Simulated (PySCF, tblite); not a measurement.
# C₆H₁₃O₂S₂+: geometry, infrared bands and NMR shifts

What infrared bands and NMR shifts should C₆H₁₃O₂S₂+ (`C[S@+]1CCC[C@H]1S(C)(=O)=O`) show?

Computed with tblite 0.8.0 and PySCF 2.14.0, with density-fitted response routines of our own, on a single molecule in the gas phase. Atoms are numbered from 0 throughout.

### Step 1. The molecule as given

23 atoms, charge 1, multiplicity 1; geometry from: force field or distance geometry start.

Bonds of the start (Å): C0–S1 1.74, S1–C2 1.80, C2–C3 1.50, C3–C4 1.50, C4–C5 1.53, C5–S6 1.76, S6–C7 1.80, S6–O8 1.48, S6–O9 1.53, C5–S1 1.79, C0–H10 1.10, C0–H11 1.11, C0–H12 1.13, C2–H13 1.10, C2–H14 1.11, C3–H15 1.11, C3–H16 1.13, C4–H17 1.09, C4–H18 1.11, C5–H19 1.10, C7–H20 1.11, C7–H21 1.10, C7–H22 1.12.

### Step 2. Relaxing the molecule with GFN2-xTB

Job settings and geometry (Å):

```
{"job": {"kind": "relax", "xc": "GFN2-xTB", "basis": "xTB"}, "charge": 1, "multiplicity": 1}
C     -2.336600     1.502100     0.464200
S     -1.362400     0.425400    -0.496500
C     -1.915300    -1.287600    -0.445100
C     -0.650700    -2.046900    -0.167000
C      0.503200    -1.192200    -0.597300
C      0.247600     0.091800     0.198600
S      1.446800     1.340800    -0.136200
C      3.094000     0.736700     0.284400
O      1.403400     1.908100    -1.497400
O      1.184500     2.470700     0.854600
H     -1.770600     2.257200     1.036000
H     -3.044700     0.905900     1.077700
H     -3.013800     2.086300    -0.227900
H     -2.390100    -1.576400    -1.394500
H     -2.562400    -1.371100     0.452500
H     -0.656100    -3.033700    -0.666100
H     -0.509500    -2.222500     0.941700
H      1.490600    -1.605500    -0.416400
H      0.297900    -0.924300    -1.657400
H      0.224200    -0.227300     1.253300
H      3.698700     0.643600    -0.643200
H      3.601600     1.403000     0.992600
H      3.015000    -0.257200     0.799600
```

Command:

```sh
> OMP_NUM_THREADS=1 python probes_run.py task.json out
```

This one command runs all jobs of the session in turn.

Output:

```text
step      E/eV     max force
  0    -913.90199    7.281
  1    -914.75878    2.511
  2    -914.91670    1.057
  3    -915.02248    1.161
  4    -915.07494    0.818
  5    -915.12339    0.605
  6    -915.15489    0.337
  7    -915.17020    0.292
  8    -915.18618    0.278
  9    -915.19855    0.312
 10    -915.21286    0.293
 11    -915.22757    0.295
 12    -915.24421    0.295
 13    -915.26189    0.320
 14    -915.28115    0.313
 15    -915.30211    0.352
 16    -915.32414    0.359
 17    -915.34600    0.340
 18    -915.36658    0.368
 19    -915.38296    0.247
 20    -915.39535    0.211
 21    -915.40666    0.239
 22    -915.41661    0.285
 23    -915.42446    0.266
 24    -915.43080    0.177
 25    -915.43653    0.158
 26    -915.44249    0.162
 27    -915.44856    0.187
 28    -915.45381    0.153
 29    -915.45814    0.186
 30    -915.46306    0.196
 31    -915.46934    0.225
 32    -915.47876    0.272
 33    -915.48423    0.193
 34    -915.48942    0.144
 35    -915.49351    0.145
 36    -915.49738    0.133
 37    -915.50058    0.111
 38    -915.50335    0.108
 39    -915.50594    0.107
 40    -915.50854    0.124
 41    -915.51105    0.124
 42    -915.51336    0.110
 43    -915.51540    0.119
 44    -915.51731    0.099
 45    -915.51923    0.093
 46    -915.52120    0.088
 47    -915.52310    0.108
 48    -915.52495    0.113
 49    -915.52688    0.096
 50    -915.52899    0.091
 51    -915.53114    0.100
 52    -915.53327    0.123
 53    -915.53553    0.116
 54    -915.53825    0.114
 55    -915.54146    0.108
 56    -915.54531    0.146
 57    -915.54899    0.169
 58    -915.55292    0.153
 59    -915.55673    0.178
 60    -915.56126    0.143
 61    -915.56520    0.161
 62    -915.56921    0.139
 63    -915.57287    0.134
 64    -915.57676    0.126
 65    -915.58094    0.181
 66    -915.58482    0.176
 67    -915.58597    0.278
 68    -915.59035    0.144
 69    -915.59275    0.119
 70    -915.59653    0.095
 71    -915.59844    0.125
 72    -915.60053    0.138
 73    -915.60343    0.124
 74    -915.60714    0.132
 75    -915.61104    0.122
 76    -915.61450    0.166
 77    -915.61671    0.171
 78    -915.61950    0.241
 79    -915.62265    0.134
 80    -915.62503    0.093
 81    -915.62644    0.101
 82    -915.62810    0.103
 83    -915.63043    0.112
 84    -915.63318    0.133
 85    -915.63588    0.118
 86    -915.63832    0.109
 87    -915.64031    0.087
 88    -915.64207    0.081
 89    -915.64352    0.078
 90    -915.64502    0.074
 91    -915.64598    0.053
 92    -915.64681    0.049
 93    -915.64750    0.050
 94    -915.64805    0.044
 95    -915.64857    0.048
 96    -915.64930    0.057
 97    -915.65038    0.074
 98    -915.65168    0.079
 99    -915.65289    0.083
100    -915.65398    0.075
101    -915.65514    0.069
102    -915.65643    0.090
103    -915.65759    0.086
104    -915.65838    0.105
105    -915.65908    0.082
106    -915.65974    0.052
107    -915.66038    0.040
108    -915.66088    0.046
109    -915.66133    0.050
110    -915.66176    0.047
111    -915.66214    0.058
112    -915.66251    0.047
113    -915.66302    0.041
114    -915.66395    0.067
115    -915.66505    0.075
116    -915.66624    0.082
117    -915.66742    0.067
118    -915.66804    0.127
119    -915.66954    0.096
120    -915.67066    0.072
121    -915.67218    0.062
122    -915.67246    0.044
123    -915.67290    0.040
124    -915.67351    0.042
125    -915.67380    0.049
126    -915.67409    0.038
127    -915.67426    0.028
128    -915.67440    0.031
129    -915.67457    0.029
130    -915.67472    0.023
131    -915.67487    0.031
132    -915.67507    0.034
133    -915.67534    0.035
134    -915.67561    0.039
135    -915.67585    0.033
136    -915.67606    0.039
137    -915.67633    0.030
138    -915.67662    0.035
139    -915.67691    0.034
140    -915.67713    0.030
141    -915.67737    0.039
142    -915.67754    0.031
143    -915.67775    0.032
144    -915.67791    0.026
145    -915.67803    0.021
146    -915.67815    0.021
147    -915.67831    0.026
148    -915.67850    0.027
149    -915.67872    0.037
150    -915.67894    0.045
151    -915.67911    0.034
152    -915.67930    0.033
153    -915.67954    0.033
154    -915.67994    0.042
155    -915.68022    0.036
156    -915.68049    0.034
157    -915.68076    0.053
158    -915.68107    0.044
159    -915.68146    0.043
160    -915.68174    0.027
161    -915.68189    0.028
162    -915.68204    0.022
163    -915.68217    0.028
164    -915.68226    0.022
165    -915.68232    0.023
166    -915.68237    0.020
167    -915.68243    0.022
168    -915.68250    0.021
169    -915.68258    0.020
170    -915.68265    0.016
171    -915.68271    0.019
172    -915.68279    0.020
173    -915.68289    0.029
174    -915.68301    0.028
175    -915.68309    0.018
176    -915.68316    0.017
177    -915.68323    0.015
178    -915.68330    0.020
179    -915.68338    0.022
180    -915.68344    0.015
181    -915.68349    0.025
182    -915.68355    0.021
183    -915.68362    0.018
184    -915.68367    0.016
185    -915.68372    0.014
186    -915.68378    0.015
187    -915.68387    0.021
188    -915.68397    0.026
189    -915.68409    0.023
190    -915.68421    0.023
191    -915.68432    0.021
192    -915.68444    0.022
193    -915.68456    0.022
194    -915.68469    0.025
195    -915.68484    0.035
196    -915.68502    0.040
197    -915.68518    0.029
198    -915.68528    0.028
199    -915.68539    0.028
200    -915.68549    0.024
201    -915.68565    0.025
202    -915.68572    0.017
203    -915.68579    0.016
204    -915.68582    0.013
205    -915.68584    0.013
206    -915.68586    0.009
```

Relaxation path: (not every step is listed)

| step | energy from step 0 (eV) | largest force (eV/Å) |
| --- | --- | --- |
| 0 | 0.0000 | 7.2810 |
| 1 | -0.8568 | 2.5113 |
| 2 | -1.0147 | 1.0568 |
| 3 | -1.1205 | 1.1606 |
| 4 | -1.1730 | 0.8176 |
| 5 | -1.2214 | 0.6051 |
| 6 | -1.2529 | 0.3365 |
| 7 | -1.2682 | 0.2921 |
| 8 | -1.2842 | 0.2775 |
| 27 | -1.5466 | 0.1870 |
| 46 | -1.6192 | 0.0885 |
| 65 | -1.6790 | 0.1806 |
| 84 | -1.7312 | 0.1333 |
| 103 | -1.7556 | 0.0863 |
| 122 | -1.7705 | 0.0436 |
| 141 | -1.7754 | 0.0392 |
| 160 | -1.7798 | 0.0269 |
| 179 | -1.7814 | 0.0222 |
| 198 | -1.7833 | 0.0277 |
| 201 | -1.7837 | 0.0248 |
| 202 | -1.7837 | 0.0173 |
| 203 | -1.7838 | 0.0158 |
| 204 | -1.7838 | 0.0134 |
| 205 | -1.7839 | 0.0133 |
| 206 | -1.7839 | 0.0088 |

Close pairs (by a distance rule), those that changed most:

| bond | before (Å) | after (Å) | change (Å) |
| --- | --- | --- | --- |
| C5–S6 | 1.764 | 1.868 | +0.104 |
| S6–O9 | 1.526 | 1.429 | -0.096 |
| C0–S1 | 1.741 | 1.812 | +0.071 |
| S1–C5 | 1.785 | 1.831 | +0.046 |
| S6–O8 | 1.475 | 1.430 | -0.045 |
| C0–H12 | 1.131 | 1.087 | -0.044 |
| C3–H16 | 1.131 | 1.091 | -0.040 |
| C7–H22 | 1.122 | 1.082 | -0.040 |

The next job starts from the end point, and lists it.

### Step 3. Infrared spectrum with GFN2-xTB

Job settings and geometry (Å):

```
{"job": {"kind": "ir", "xc": "GFN2-xTB", "basis": "xTB"}, "charge": 1, "multiplicity": 1}
C     -2.312424     0.883599     1.131238
S     -1.262282     0.820395    -0.344394
C     -1.729871    -0.799595    -1.048522
C     -0.957063    -1.845967    -0.265221
C      0.446238    -1.269420    -0.084492
C      0.298085     0.171530     0.360505
S      1.478761     1.337648    -0.496902
C      3.136309     0.950727     0.081164
O      1.316152     1.003882    -1.878374
O      1.057039     2.625227    -0.041208
H     -1.949888     1.699686     1.750306
H     -2.290141    -0.052661     1.678072
H     -3.325885     1.111587     0.812596
H     -1.405049    -0.763205    -2.088298
H     -2.809591    -0.917094    -1.009670
H     -0.930758    -2.787225    -0.812444
H     -1.423631    -2.035494     0.702546
H      1.025203    -1.847537     0.635044
H      0.965829    -1.275940    -1.046400
H      0.311967     0.346838     1.431980
H      3.350631    -0.086310    -0.142348
H      3.820768     1.597838    -0.457215
H      3.184849     1.158479     1.142116
```

Output:

```text
mode    cm-1     km/mol
  1      34.3      1.37
  2      41.1      5.62
  3     101.3     14.89
  4     117.1      0.52
  5     167.2      2.26
  6     176.6      1.16
  7     185.0      0.99
  8     220.2      0.25
  9     239.7      5.86
 10     276.4      1.95
 11     292.7      1.40
 12     315.0      3.58
 13     437.5    117.29
 14     463.9     49.55
 15     474.2     29.02
 16     514.7     50.02
 17     659.9      8.76
 18     665.3     25.44
 19     691.1     19.68
 20     722.7     26.08
 21     741.2    193.31
 22     829.5      6.84
 23     845.9    102.86
 24     864.4      9.42
 25     896.5      4.80
 26     917.8     15.65
 27     922.1     13.14
 28     947.1      6.95
 29     976.7      5.43
 30    1026.3      7.41
 31    1040.7     13.72
 32    1073.6      2.31
 33    1113.5      9.92
 34    1131.6    235.33
 35    1144.4      9.86
 36    1170.3      3.18
 37    1208.3      5.57
 38    1226.7      0.62
 39    1275.9     73.44
 40    1280.9    384.26
 41    1297.2     18.82
 42    1308.9      5.40
 43    1317.8      8.40
 44    1392.9     12.16
 45    1401.3     22.18
 46    1411.5     24.18
 47    1414.2      5.65
 48    1424.1     27.95
 49    1456.2      6.22
 50    1476.3     12.60
 51    2980.3      0.36
 52    2999.2     12.43
 53    3009.7      1.13
 54    3012.9      1.24
 55    3019.2      1.25
 56    3028.6      0.79
 57    3039.1      0.21
 58    3047.9      8.08
 59    3052.8      4.48
 60    3055.4     14.00
 61    3065.8      2.18
 62    3071.6      0.87
 63    3090.0      0.07
```

The strongest bands and the atoms that carry them (share of the mass-weighted mode):

```csv
cm⁻¹,km/mol,atoms
438,117.3,"S6 25 %, C7 21 %, O8 19 %, O9 19 %"
464,49.5,"O9 23 %, O8 22 %, S6 16 %, S1 14 %"
515,50.0,"C3 21 %, C4 16 %, H16 10 %"
741,193.3,"C5 31 %, S6 25 %, C7 15 %, H19 11 %"
846,102.9,"H21 44 %, H20 17 %, C7 17 %"
1132,235.3,"O8 37 %, O9 34 %, S6 24 %"
1276,73.4,"H20 25 %, H21 25 %, H22 24 %, C7 17 %"
1281,384.3,"S6 38 %, O9 26 %, O8 21 %"
```

### Step 4. Chemical shifts: PBE0/pcSseg-1

Settings changed since step 3:

```diff
@@ -1,2 +1,2 @@
-{"job": {"kind": "ir", "xc": "GFN2-xTB", "basis": "xTB"}, "charge": 1, "multiplicity": 1}
+{"job": {"kind": "nmr", "xc": "PBE0", "basis": "pcSseg-1"}, "charge": 1, "multiplicity": 1}
 C     -2.312424     0.883599     1.131238
```

Method: GIAO PBE0/pcSseg-1 NMR shielding, non-relativistic, gas phase.

Output:

```text
coarse grid: 20000 points
cycle   1  E = -1181.8081806385  dE =  2.391e+00  |g| = 1.192e+00  |ddm| = 4.471e+00
cycle   2  E = -1181.0281306040  dE =  7.801e-01  |g| = 2.354e+00  |ddm| = 3.240e+00
cycle   3  E = -1182.0688048783  dE = -1.041e+00  |g| = 2.134e-01  |ddm| = 2.366e+00
cycle   4  E = -1182.0773873201  dE = -8.582e-03  |g| = 1.059e-01  |ddm| = 3.049e-01
cycle   5  E = -1182.0801053207  dE = -2.718e-03  |g| = 1.709e-02  |ddm| = 1.107e-01
cycle   6  E = -1182.0801681109  dE = -6.279e-05  |g| = 5.942e-03  |ddm| = 2.223e-02
cycle   7  E = -1182.0801752184  dE = -7.108e-06  |g| = 2.209e-03  |ddm| = 6.778e-03
final grid: 182992 points
cycle   8  E = -1182.1653735889  dE = -3.800e-05  |g| = 1.521e-02  |ddm| = 4.010e-02
cycle   9  E = -1182.1652965234  dE =  7.707e-05  |g| = 2.441e-02  |ddm| = 3.319e-02
cycle  10  E = -1182.1654220077  dE = -1.255e-04  |g| = 3.216e-03  |ddm| = 2.259e-02
cycle  11  E = -1182.1654239679  dE = -1.960e-06  |g| = 4.190e-04  |ddm| = 2.741e-03
cycle  12  E = -1182.1654240039  dE = -3.609e-08  |g| = 2.047e-04  |ddm| = 6.611e-04
cycle  13  E = -1182.1654240107  dE = -6.722e-09  |g| = 8.319e-05  |ddm| = 2.178e-04
cycle  14  E = -1182.1654240120  dE = -1.310e-09  |g| = 1.565e-05  |ddm| = 7.944e-05
cycle  15  E = -1182.1654240120  dE = -5.139e-11  |g| = 3.897e-06  |ddm| = 1.742e-05
converged SCF energy = -1182.1654240120

GIAO shielding tensors (ppm)
atom      isotropic    diamagn.    paramagn.     s11        s22        s33       span
  0 C      156.965     254.922     -97.957    130.558    151.372    188.967     58.409
  1 S      378.543    1060.047    -681.503    205.447    393.975    536.209    330.761
  2 C      136.249     257.495    -121.246    100.623    140.419    167.706     67.083
  3 C      151.007     252.544    -101.537    109.390    169.347    174.283     64.892
  4 C      152.155     252.086     -99.931    121.567    165.109    169.788     48.221
  5 C       85.298     264.943    -179.645     39.021     94.662    122.209     83.188
  6 S      192.850    1056.025    -863.175     43.676    188.586    346.289    302.613
  7 C      142.010     255.458    -113.448    113.176    121.539    191.314     78.138
  8 O      116.529     402.318    -285.789     45.871    136.229    167.487    121.617
  9 O       94.476     400.051    -305.575     46.862     98.970    137.597     90.735
 10 H       28.734      30.503      -1.769     23.190     26.303     36.709     13.519
 11 H       28.965      31.999      -3.034     23.217     28.197     35.481     12.264
 12 H       28.794      28.591       0.203     23.438     24.911     38.034     14.597
 13 H       28.205      31.782      -3.577     23.481     25.328     35.808     12.328
 14 H       28.418      30.704      -2.285     23.222     25.776     36.257     13.035
 15 H       28.602      29.385      -0.782     22.957     25.382     37.468     14.510
 16 H       29.234      32.298      -3.064     25.067     26.809     35.825     10.758
 17 H       28.870      32.289      -3.419     23.541     26.923     36.146     12.605
 18 H       29.201      33.838      -4.637     24.287     28.690     34.626     10.340
 19 H       27.254      37.512     -10.258     25.228     25.982     30.551      5.324
 20 H       28.873      30.631      -1.758     24.610     28.148     33.862      9.252
 21 H       27.940      24.274       3.666     24.763     25.071     33.987      9.224
 22 H       28.824      29.509      -0.685     25.268     26.555     34.649      9.381
```

Run time: 1.9 min. Hardware: 1 thread of Intel Xeon, shared host; peak memory 1.2 GiB.

The references, computed at this level on geometries of the same kind, shield at (ppm): ¹H TMS 31.72, ¹³C TMS 186.9, ¹⁷O H2O 336.1, ³³S CS2 504. Their shielding less the atom's gives the shift. The references are single molecules in the gas phase, so shifts against H2O, NH3 or PH3 are not on the usual liquid scales. Atoms listed in one row are averaged.

```csv
atoms,environment,σ (ppm),δ (ppm)
C5,sp3 CH bonded to 2 S,85.3,101.6
C2,sp3 CH2 bonded to S,136.2,50.7
C7,methyl carbon bonded to S,142.0,44.9
C3,sp3 CH2 in a ring,151.0,35.9
C4,sp3 CH2 in a ring,152.2,34.8
C0,methyl carbon bonded to S,157.0,30.0
H19,hydrogen on an sp3 CH bonded to 2 S,27.25,4.46
H13,hydrogen on an sp3 CH2 bonded to S,28.21,3.51
H14,hydrogen on an sp3 CH2 bonded to S,28.42,3.30
"H20, H21, H22",hydrogen on a methyl carbon bonded to S,28.55,3.17
H15,hydrogen on an sp3 CH2 in a ring,28.60,3.11
"H10, H11, H12",hydrogen on a methyl carbon bonded to S,28.83,2.89
H17,hydrogen on an sp3 CH2 in a ring,28.87,2.85
H18,hydrogen on an sp3 CH2 in a ring,29.20,2.52
H16,hydrogen on an sp3 CH2 in a ring,29.23,2.48
S6,sulfone sulfur,193,311
S1,"sulfur bonded to 3 C, in a 5-membered ring",379,125
O9,S=O oxygen,94.5,241.6
O8,S=O oxygen,116.5,219.6
```

Charges from the same density, by scheme (e):

| atoms | Mulliken | IAO | Hirshfeld | ESP fit |
| --- | --- | --- | --- | --- |
| C0 | -0.35 | -0.52 | -0.07 | -0.41 |
| S1 | 0.37 | 0.74 | 0.40 | 0.28 |
| C2 | -0.29 | -0.35 | -0.03 | -0.15 |
| C3 | -0.23 | -0.26 | -0.05 | -0.17 |
| C4 | -0.14 | -0.28 | -0.07 | -0.06 |
| C5 | -0.54 | -0.41 | -0.03 | -0.18 |
| S6 | 0.94 | 1.99 | 0.52 | 0.91 |
| C7 | -0.32 | -0.62 | -0.09 | -0.49 |
| O8 | -0.50 | -0.88 | -0.28 | -0.46 |
| O9 | -0.49 | -0.87 | -0.30 | -0.47 |

Mayer bond orders: C0–S1 0.94, S1–C2 0.93, C2–C3 1.01, C3–C4 1.03, C4–C5 0.92, C5–S6 0.77, S6–C7 0.91, S6–O8 1.71, S6–O9 1.74, C5–S1 0.92.

Ring of atoms S1, C2, C3, C4, C5: NICS(0) -7.7, NICS(1) -4.8, NICS(1)zz -4.9 ppm.

The fields below are evaluated on a grid from the run's orbitals.

Frontier orbitals at PBE0/pcSseg-1, with the share of their density that lies nearest to each atom:

```csv
orbital,energy (eV),lies on
HOMO,-12.44,O9 33 %; O8 21 %; C5 16 %
LUMO,-4.96,S1 45 %; C5 19 %; C2 9 %
```

ELF in a plane through or near 8 of the atoms.

Values, 10 rows by 14 columns:
```
0.00 0.00 0.00 0.00 0.00 0.00 0.00 0.00 0.00 0.00 0.00 0.00 0.00 0.00
0.00 0.00 0.00 0.00 0.00 0.00 0.00 0.00 0.06 0.01 0.00 0.00 0.00 0.00
0.00 0.00 0.00 0.00 0.03 0.15 0.02 0.05 0.99 0.51 0.28 0.00 0.00 0.00
0.00 0.00 0.01 0.02 0.06 0.39 0.03 0.02 0.68 0.19 0.91 0.06 0.00 0.00
0.00 0.00 0.44 0.68 0.53 0.39 0.66 0.62 0.44 0.43 0.08 0.00 0.00 0.00
0.00 0.00 0.43 0.55 0.65 0.16 0.67 0.74 0.06 0.08 0.02 0.00 0.00 0.00
0.00 0.00 0.02 0.98 0.95 0.01 0.78 0.35 0.25 0.45 0.01 0.00 0.00 0.00
0.00 0.00 0.00 0.00 0.00 0.03 0.64 0.08 0.98 0.97 0.02 0.00 0.00 0.00
0.00 0.00 0.00 0.00 0.00 0.00 0.00 0.00 0.84 0.72 0.00 0.00 0.00 0.00
0.00 0.00 0.00 0.00 0.00 0.00 0.00 0.00 0.00 0.00 0.00 0.00 0.00 0.00
```
The map spans 13.5 Å across and 10.6 Å up, centred on the molecule. Atoms in the plane (x, y in Å): C0 (2.0, 1.8), C3 (1.4, -1.5), C4 (-0.1, -1.2), C5 (-0.3, 0.2), C7 (-3.3, 0.1), H10 (1.5, 2.7), H15 (1.6, -2.6), H20 (-3.2, -0.9).

On the surface of density 0.002 e/bohr³ the electrostatic potential runs from 1.47 V near O9 to 5.56 V near H12.

### Step 5. Outcome

| quantity | value |
| --- | --- |
| strongest single infrared mode (GFN2-xTB) | 1281 cm⁻¹, 384 km/mol |
| zero-point energy (GFN2-xTB) | 115.5 kcal/mol |
| ¹³C shifts against TMS (PBE0/pcSseg-1) | 101.6, 50.7, 44.9, 35.9, 34.8, 30.0 ppm |
| ¹H shifts against TMS (PBE0/pcSseg-1) | 4.46, 3.51, 3.30, 3.17, 3.11, 2.89, 2.85, 2.52, 2.48 ppm |
| ³³S shifts against CS2 (PBE0/pcSseg-1) | 311, 125 ppm |
| ¹⁷O shifts against H2O (PBE0/pcSseg-1) | 241.6, 219.6 ppm |

Relaxing lowered the energy by 1.784 eV in 206 steps; the bonded pair that moved most is C5–S6, from 1.764 to 1.868 Å. No mode is imaginary among the 63: a minimum at this level. The strongest single mode, at 1281 cm⁻¹, is spread over several atoms, S6, O9, O8 among them. Unscaled tight-binding wavenumbers are off by several per cent, some by more. Its intensities can rank the bands wrongly. At PBE0/pcSseg-1: Shielding is most anisotropic at S1 (span 331 ppm, paramagnetic term -682 ppm). By nearest atom (PBE0/pcSseg-1), the HOMO sits on O9 33 %; O8 21 % and the LUMO on S1 45 %; C5 19 %.
